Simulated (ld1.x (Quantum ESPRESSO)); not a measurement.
# Copper: generating and testing a PAW potential

Task: generate the file, and judge it by its errors in other configurations, its logarithmic derivatives, its ghosts and its cutoff.

Method: ld1.x (Quantum ESPRESSO) 7.5, PBE, scalar-relativistic.

## (1) Settings

The settings as typed:

```json
{"element": "copper (Cu, Z = 29)", "type": "PAW", "frozen core": "[Ne] 3s2", "valence charge": "17", "reference configuration": "3p6 3d9 4s2 4p0", "partial waves": "4s (bound): rcut 2.00, rcutus 2.30 bohr; 4s channel at 1.2 Ry: rcut 2.00, rcutus 2.30 bohr; 3p (bound): rcut 1.15, rcutus 1.20 bohr; 4p (bound, empty): rcut 1.15, rcutus 1.20 bohr; 3d (bound): rcut 0.70, rcutus 0.95 bohr; 3d channel at 0.05 Ry: rcut 0.70, rcutus 0.95 bohr", "local potential": "all-electron potential smoothed inside 2.30 bohr (lloc = -1)", "core correction": "Bessel-smoothed model core inside 0.85 bohr", "augmentation charge": "PSQ, inside the norm-conserving radii"}
```

The outer shells as boxes (Hund's rule for the drawing; the calculation is spin-unpolarised):

```
[Ne] core
3s [↑↓]
3p [↑↓][↑↓][↑↓]
3d [↑↓][↑↓][↑↓][↑↓][↑ ]
4s [↑↓]
4p [  ][  ][  ]
```

An earlier all-electron run gives the scale for the radii.

All-electron outer shells of the reference configuration (PBE, scalar-relativistic, ld1.x):

```
shell  level (eV)  outermost node (bohr)  outermost maximum (bohr)
   2p     -922.70                      –                      0.16
   3s     -120.00                   0.29                      0.61
   3p      -77.31                   0.26                      0.62
   3d       -9.52                      –                      0.60
   4s       -5.81                   0.88                      2.16
   4p       -1.17                   0.96                      3.14
```

## (2) Generation

Cu.in reads:

```
 &input
   title='Cu', zed=29., rel=1, dft='PBE', iswitch=3,
   config='[Ar] 3d9 4s2 4p0',
   nld=3, rlderiv=2.50, eminld=-8.0, emaxld=5.0, deld=0.04
 /
 &inputp
   pseudotype=3, lpaw=.true., tm=.true., lloc=-1, rcloc=2.30,
   nlcc=.true., new_core_ps=.true., rcore=0.85,
   which_augfun='PSQ', rmatch_augfun_nc=.true.,
   file_pseudopw='Cu.UPF', file_wfcaegen='ae.wfc', file_wfcncgen='nc.wfc', file_beta='beta', file_chi='chi', file_wfcusgen='us.wfc'
 /
6
4S  1  0   2.00   0.00  2.00  2.30  0.0
4S  1  0   0.00   1.20  2.00  2.30  0.0
3P  2  1   6.00   0.00  1.15  1.20  0.0
4P  3  1   0.00   0.00  1.15  1.20  0.0
3D  3  2   9.00   0.00  0.70  0.95  0.0
3D  3  2   0.00   0.05  0.70  0.95  0.0
 &test
   configts(1)='3p6 3d9 4s2 4p0'
 /
```

Launch:

```console
$ ld1.x < Cu.in > Cu.out
```

The output, Cu.out (without the banner and most projector matrices):

```text
     Program LD1 v.7.5
     --------------------------- All-electron run ----------------------------

     Cu
     scalar relativistic calculation

     atomic number is 29.00
     dft =PBE   lsd =0 sic =0 latt =0  beta=0.20 tr2=1.0E-14
     Exchange-correlation= PBE
                           (   1   4   3   4   0   0   0)
     mesh =1199 r(mesh) = 100.25372 a.u. xmin = -7.00 dx = 0.01250
     1 Ry =  13.60569312 eV, c = 137.03599908

     n l     nl                  e(Ry)          e(Ha)          e(eV)
     1 0     1S 1( 2.00)      -650.9315      -325.4658     -8856.3746
     2 0     2S 1( 2.00)       -78.5156       -39.2578     -1068.2594
     2 1     2P 1( 6.00)       -67.8175       -33.9088      -922.7042
     3 0     3S 1( 2.00)        -8.8196        -4.4098      -119.9971
     3 1     3P 1( 6.00)        -5.6820        -2.8410       -77.3069
     3 2     3D 1( 9.00)        -0.6996        -0.3498        -9.5183
     4 0     4S 1( 2.00)        -0.4272        -0.2136        -5.8119
     4 1     4P 1( 0.00)        -0.0861        -0.0430        -1.1713

     final scf error:  9.0E-15 reached in  29 iterations

     Etot =   -3309.556741 Ry,   -1654.778371 Ha,  -45028.813395 eV

     Ekin =    3358.840849 Ry,    1679.420424 Ha,   45699.357834 eV
     Encl =   -7958.952201 Ry,   -3979.476100 Ha, -108287.061223 eV
     Eh   =    1425.144548 Ry,     712.572274 Ha,   19390.079376 eV
     Exc  =    -134.589937 Ry,     -67.294969 Ha,   -1831.189383 eV

     normalization and overlap integrals

     s(1S/1S) =  1.000000  <r> =   0.0521  <r2> =    0.0037  r(max) =   0.0341
     s(2S/2S) =  1.000000  <r> =   0.2352  <r2> =    0.0653  r(max) =   0.1960
     s(2P/2P) =  1.000000  <r> =   0.2064  <r2> =    0.0523  r(max) =   0.1585
     s(3S/3S) =  1.000000  <r> =   0.7092  <r2> =    0.5813  r(max) =   0.6112
     s(3P/3P) =  1.000000  <r> =   0.7444  <r2> =    0.6548  r(max) =   0.6189
     s(3D/3D) =  1.000000  <r> =   0.9582  <r2> =    1.2493  r(max) =   0.5961
     s(4S/4S) =  1.000000  <r> =   2.7280  <r2> =    8.7392  r(max) =   2.1602
     s(4P/4P) =  1.000000  <r> =   4.3592  <r2> =   23.3400  r(max) =   3.1431

     ------------------------ End of All-electron run ------------------------

     --------------------- Generating PAW atomic setup --------------------

      Generating local potential from pseudized AE potential:
      Matching radius rcloc =   2.3000

      Local pseudo, rcloc= 2.300 Estimated cut-off energy=     4.60 Ry

      Computing core charge for nlcc:

       r > 0.86 : true rho core
      Core charge pseudized with two Bessel functions
      Integrated core pseudo-charge :   2.84
      Wfc-us  4S rcutus= 2.300  Estimated cut-off energy=     8.54 Ry
      Wfc-us  4S rcutus= 2.300  Estimated cut-off energy=    12.48 Ry
      Wfc-us  3P rcutus= 1.200  Estimated cut-off energy=    58.24 Ry
      Wfc-us  4P rcutus= 1.200  Estimated cut-off energy=   107.90 Ry
      Wfc-us  3D rcutus= 0.959  Estimated cut-off energy=   124.25 Ry
      Wfc-us  3D rcutus= 0.959  Estimated cut-off energy=   127.57 Ry

     Required augmentation: PSQ   radius:    2.300000

     Q pseudized with Bessel functions
     Expected ecutrho=     822.1902 due to l1=  2   l2=  2

     Estimated PAW energy = -397.718520 Ryd

     The PAW screened D coefficients
     0.62351     0.64621     0.00000     0.00000     0.00000     0.00000
     0.64621     0.68353     0.00000     0.00000     0.00000     0.00000
     0.00000     0.00000    -9.50310    -1.56017     0.00000     0.00000
     0.00000     0.00000    -1.56017    -0.59886     0.00000     0.00000
     0.00000     0.00000     0.00000     0.00000    -8.34440    -5.23430
     0.00000     0.00000     0.00000     0.00000    -5.23430    -3.30533

     The PAW descreened D coefficients (US)
     0.08807    -0.03981     0.00000     0.00000     0.00000     0.00000
    -0.03981    -0.15369     0.00000     0.00000     0.00000     0.00000
     0.00000     0.00000    -7.72451    -1.71690     0.00000     0.00000
     0.00000     0.00000    -1.71690    -0.71810     0.00000     0.00000
     0.00000     0.00000     0.00000     0.00000    -7.37855    -4.58126
     0.00000     0.00000     0.00000     0.00000    -4.58126    -2.86421

     ------------------- End of pseudopotential generation -------------------

     [... the all-electron block is printed once more ...]


     Computing logarithmic derivative in   2.49421
     Computing logarithmic derivative in   2.49421
     Computing the partial wave expansion
     R is outside the sphere for l=    0 j= 0.00
     R is outside the sphere for l=    0 j= 0.00
     R is outside the sphere for l=    1 j= 0.00
     R is outside the sphere for l=    1 j= 0.00
     R is outside the sphere for l=    2 j= 0.00
     R is outside the sphere for l=    2 j= 0.00

     ---------------------- Testing the pseudopotential ----------------------

     Cu
     scalar relativistic calculation

     atomic number is 29.00   valence charge is 17.00
     dft = SLA  PW   PBX  PBC   lsd =0 sic =0 latt =0  beta=0.20 tr2=1.0E-14
     mesh =1199 r(mesh) = 100.25372 xmin = -7.00 dx = 0.01250

     n l     nl             e AE (Ry)        e PS (Ry)    De AE-PS (Ry)
     2 1     3P   1( 6.00)       -5.68196       -5.68196        0.00000
     3 2     3D   1( 9.00)       -0.69958       -0.69959        0.00000
     1 0     4S   1( 2.00)       -0.42717       -0.42717        0.00000
     3 1     4P   1( 0.00)       -0.08609       -0.08609        0.00000

     eps = 4.3E-15  iter =  4

     Etot =   -3309.556741 Ry,   -1654.778371 Ha,  -45028.813395 eV
     Etotps =  -397.718525 Ry,    -198.859263 Ha,   -5411.236202 eV

     Ekin =     368.832369 Ry,     184.416184 Ha,    5018.220021 eV
     Encl =    -900.434623 Ry,    -450.217311 Ha,  -12251.037153 eV
     Ehrt =     268.473663 Ry,     134.236831 Ha,    3652.770266 eV
     Ecxc =    -134.589934 Ry,     -67.294967 Ha,   -1831.189335 eV
     (Ecc =      -4.647356 Ry,      -2.323678 Ha,     -63.230497 eV)

     ---------------------- End of pseudopotential test ----------------------
```

Wall time 6.5 s (1 thread of Neoverse-V2, shared host). (Generation and the later configuration tests together.)

Partial waves on a coarse radial grid (AE all-electron, PS pseudo):

| r (bohr) | 3p AE | 3p PS |
| --- | --- | --- |
| 0.115 | -0.6550 | 0.0718 |
| 0.230 | -0.2060 | 0.2664 |
| 0.345 | 0.5526 | 0.5289 |
| 0.460 | 1.0482 | 0.7881 |
| 0.575 | 1.2378 | 0.9793 |
| 0.690 | 1.2230 | 1.0641 |
| 0.805 | 1.1040 | 1.0391 |
| 0.920 | 0.9461 | 0.9314 |
| 1.035 | 0.7850 | 0.7845 |
| 1.150 | 0.6376 | 0.6377 |
| 1.265 | 0.5104 | 0.5104 |
| 1.380 | 0.4044 | 0.4044 |
| 1.495 | 0.3180 | 0.3180 |
| 1.610 | 0.2486 | 0.2486 |
| 1.725 | 0.1935 | 0.1935 |
| 1.840 | 0.1502 | 0.1502 |
| 1.955 | 0.1162 | 0.1162 |
| 2.070 | 0.0898 | 0.0898 |
| 2.185 | 0.0692 | 0.0692 |
| 2.300 | 0.0533 | 0.0533 |
| 2.415 | 0.0410 | 0.0410 |
| 2.530 | 0.0315 | 0.0315 |
| 2.645 | 0.0242 | 0.0242 |
| 2.760 | 0.0185 | 0.0185 |
| 2.875 | 0.0142 | 0.0142 |
| 2.990 | 0.0109 | 0.0109 |

[end of part 1 of 2]
